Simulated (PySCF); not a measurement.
**SiN2H5OF (SMILES N[Si](N)(O)F) at 6 levels**

We compute a comparison of 6 runs (HF/STO-3G, HF/3-21G, B3LYP/6-31G*, B2PLYP/cc-pVDZ, wB97M-V/cc-pVDZ, SCS-MP2/cc-pVDZ) of SiN2H5OF. The job is set up through a Python script.

The results are computed with PySCF 2.14.0.

2 further runs of the same task are left out: 2 set aside as unsound or not needed.

### Step 1. The structure to begin with

SiN2H5OF has 10 atoms, charge 0, and is taken as a singlet. SMILES: `N[Si](N)(O)F`. Geometry: relaxed at PBE0-D4/def2-TZVP. This is one conformer, not always the lowest.

Bond lengths: N1–Si2 1.685 Å, Si2–N3 1.695 Å, Si2–O4 1.637 Å, Si2–F5 1.605 Å, N1–H6 1.004 Å, N1–H7 1.005 Å, N3–H8 1.005 Å, N3–H9 1.005 Å, O4–H10 0.958 Å. Some angles: N1–Si2–N3 109.0°, N1–Si2–O4 103.8°, N1–Si2–F5 116.8°, N3–Si2–O4 119.6°, N3–Si2–F5 102.6°, O4–Si2–F5 105.7°, Si2–N1–H6 122.0°, Si2–N1–H7 121.9°, Si2–N3–H8 121.3°, Si2–N3–H9 121.7°.

### Step 2. A single-point energy at HF/STO-3G (run 1)

Input file run.py:

```python
from pyscf import gto, scf

mol = gto.Mole()
mol.atom = [
    ('N', (-0.415800, 1.495400, -0.024800)),
    ('Si', (0.063400, -0.096400, -0.298300)),
    ('N', (-0.488700, -1.065100, 0.977800)),
    ('O', (1.671000, 0.022600, -0.585100)),
    ('F', (-0.553900, -0.827100, -1.586600)),
    ('H', (-1.328300, 1.723100, 0.327300)),
    ('H', (0.046600, 2.272000, -0.464100)),
    ('H', (-0.741200, -2.027100, 0.831100)),
    ('H', (-0.238900, -0.873700, 1.932500)),
    ('H', (2.068800, -0.674900, -1.106900)),
]
mol.max_memory = 1860
mol.basis = 'sto-3g'
mol.verbose = 3
mol.build()

myscf = scf.RHF(mol)
myscf.conv_tol = 1e-10
myscf.kernel()
if not myscf.converged:
    myscf = myscf.newton().run(myscf.mo_coeff, myscf.mo_occ)

e_tot = myscf.e_tot
print('E = %.10f Eh' % e_tot)
```

The run is started by

```sh
$ OMP_NUM_THREADS=1 python run.py
```

Standard output:

```text
converged SCF energy = -567.950709487707
E = -567.9507094877 Eh
```

Wall time 0.6 s (1 thread of Arm Neoverse V2, shared host); peak memory 0.1 GiB.

### Step 3. The energy at HF/3-21G (run 2)

Input file job.py:

```python
from pyscf import gto, scf

system = gto.Mole()
system.atom = '''
N     -0.785748     2.825896    -0.046865
Si     0.119809    -0.182170    -0.563705
N     -0.923509    -2.012747     1.847774
O      3.157732     0.042708    -1.105679
F     -1.046719    -1.562992    -2.998239
H     -2.510123     3.256187     0.618507
H      0.088061     4.293458    -0.877022
H     -1.400665    -3.830664     1.570551
H     -0.451456    -1.651054     3.651896
H      3.909465    -1.275376    -2.091738
'''
system.basis = '3-21g'
system.max_memory = 1860
system.verbose = 4
system.unit = 'bohr'
system.build()

hf = scf.RHF(system)
hf.conv_tol = 1e-10
hf.kernel()
if not hf.converged:
    hf = hf.newton().run(hf.mo_coeff, hf.mo_occ)

etot = hf.e_tot
print('Final energy', etot)
```

The run is started by

```sh
$ OMP_NUM_THREADS=1 python job.py
```

Standard output:

```text
PySCF version 2.14.0

[... 64 lines left out ...]
converged SCF energy = -572.151696674662
Final energy -572.151696674662
```

Wall time 0.68 s (1 thread of Arm Neoverse V2, shared host); peak memory 0.11 GiB.

Run 3 isn't shown in full; the table further down has it.

### Step 4. The energy at B2PLYP/cc-pVDZ (run 4)

Input file input.py:

```python
# N[Si](N)(O)F
from pyscf import gto, dft, mp

mol = gto.M(
    atom='''
N     -0.415800     1.495400    -0.024800
Si     0.063400    -0.096400    -0.298300
N     -0.488700    -1.065100     0.977800
O      1.671000     0.022600    -0.585100
F     -0.553900    -0.827100    -1.586600
H     -1.328300     1.723100     0.327300
H      0.046600     2.272000    -0.464100
H     -0.741200    -2.027100     0.831100
H     -0.238900    -0.873700     1.932500
H      2.068800    -0.674900    -1.106900
''',
    charge=0,
    max_memory=1860,
    basis='cc-pvdz',
    verbose=3,
)

mf = dft.RKS(mol)
mf.xc = '0.53*HF + 0.47*B88, 0.73*LYP'
mf.grids.level = 5
mf.conv_tol = 1e-10
mf.kernel()
if not mf.converged:
    mf = mf.newton().run(mf.mo_coeff, mf.mo_occ)

pt = mp.MP2(mf, frozen=9).run()
e_final = mf.e_tot + 0.27 * pt.e_corr
print('PT2 part  %.8f' % (0.27 * pt.e_corr))
print(f'total energy: {e_final:.8f} hartree')
```

The run is started by

```sh
$ OMP_NUM_THREADS=1 python input.py
```

Standard output:

```text
converged SCF energy = -576.611624179034
E(RMP2) = -577.581165709541  E_corr = -0.969541530506605
E(SCS-RMP2) = -577.5542752108  E_corr = -0.942651031765481
PT2 part  -0.26177621
total energy: -576.87340039 hartree
```

It took 25 s on 1 thread of Arm Neoverse V2, shared host; peak memory 0.51 GiB.

Run 5 isn't shown in full; the table further down has it.

### Step 5. The energy at SCS-MP2/cc-pVDZ (run 6)

Input file input.py:

```python
# N[Si](N)(O)F
from pyscf import gto, mp

mol = gto.Mole()
mol.atom = [
    ('N', (-0.415800, 1.495400, -0.024800)),
    ('Si', (0.063400, -0.096400, -0.298300)),
    ('N', (-0.488700, -1.065100, 0.977800)),
    ('O', (1.671000, 0.022600, -0.585100)),
    ('F', (-0.553900, -0.827100, -1.586600)),
    ('H', (-1.328300, 1.723100, 0.327300)),
    ('H', (0.046600, 2.272000, -0.464100)),
    ('H', (-0.741200, -2.027100, 0.831100)),
    ('H', (-0.238900, -0.873700, 1.932500)),
    ('H', (2.068800, -0.674900, -1.106900)),
]
mol.basis = 'cc-pvdz'
mol.verbose = 3
mol.max_memory = 1860
mol.build()

calc0 = mol.RHF()
calc0.conv_tol = 1e-10
calc0.kernel()
if not calc0.converged:
    calc0 = calc0.newton().run(calc0.mo_coeff, calc0.mo_occ)

pt = mp.MP2(calc0, frozen=9).run()
etot = calc0.e_tot + 1.2 * pt.e_corr_os + pt.e_corr_ss / 3
print('Final energy', etot)
```

The run is started by

```sh
$ OMP_NUM_THREADS=1 python input.py
```

Standard output:

```text
converged SCF energy = -575.235068596094
E(RMP2) = -576.040856460815  E_corr = -0.805787864721131
E(SCS-RMP2) = -576.019226952254  E_corr = -0.78415835615988
Final energy -576.0192269522537
```

Wall time 2.5 s (1 thread of Arm Neoverse V2, shared host); peak memory 0.26 GiB.

### Step 6. The series

```csv
run,level,integration grid,frozen core orbitals,energy (Eh),dipole moment (D) of the reference,HOMO energy (eV),LUMO energy (eV),wall time
1,HF/STO-3G,–,–,-567.950709,0.68,-8.56,13.05,0.6 s
2,HF/3-21G,–,–,-572.151697,1.28,-11.08,6.21,0.68 s
3,B3LYP/6-31G* (spherical functions),5,–,-577.231271,1.09,-6.96,1.44,20 s
4,B2PLYP/cc-pVDZ,5,9,-576.873400,1.24,-8.75,2.55,25 s
5,wB97M-V/cc-pVDZ,5,–,-577.141956,1.19,-9.72,3.19,2.1 min
6,SCS-MP2/cc-pVDZ,–,9,-576.019227,1.29,-11.24,4.65,2.5 s
```

### Step 7. Summary of results

| quantity | value |
| --- | --- |
| run 6: total energy | -576.01923 Eh |
| run 6: dipole moment (Hartree–Fock density) | 1.29 D |
| run 6: HOMO energy (Hartree–Fock orbitals) | -11.24 eV |
| run 6: LUMO energy (Hartree–Fock orbitals) | 4.65 eV |
| run 6: HOMO–LUMO gap (Hartree–Fock orbitals) | 15.90 eV |
| run 6: correlation energy (9 core orbitals frozen) | -784.2 mEh |

Over runs 1, 2, 3, 4, 5 the dipole moment (its size) runs from 0.68 D (HF/STO-3G) to 1.28 D (HF/3-21G). Over runs 1, 2, 3, 4, 5 the HOMO–LUMO gap runs from 8.40 eV (B3LYP/6-31G*) to 21.61 eV (HF/STO-3G). The two ends differ in method and basis. Totals of different functionals can't be ranked against each other. In run 1 the basis is minimal, so the values are rough. All runs together took 2.9 min, the longest 2.1 min.
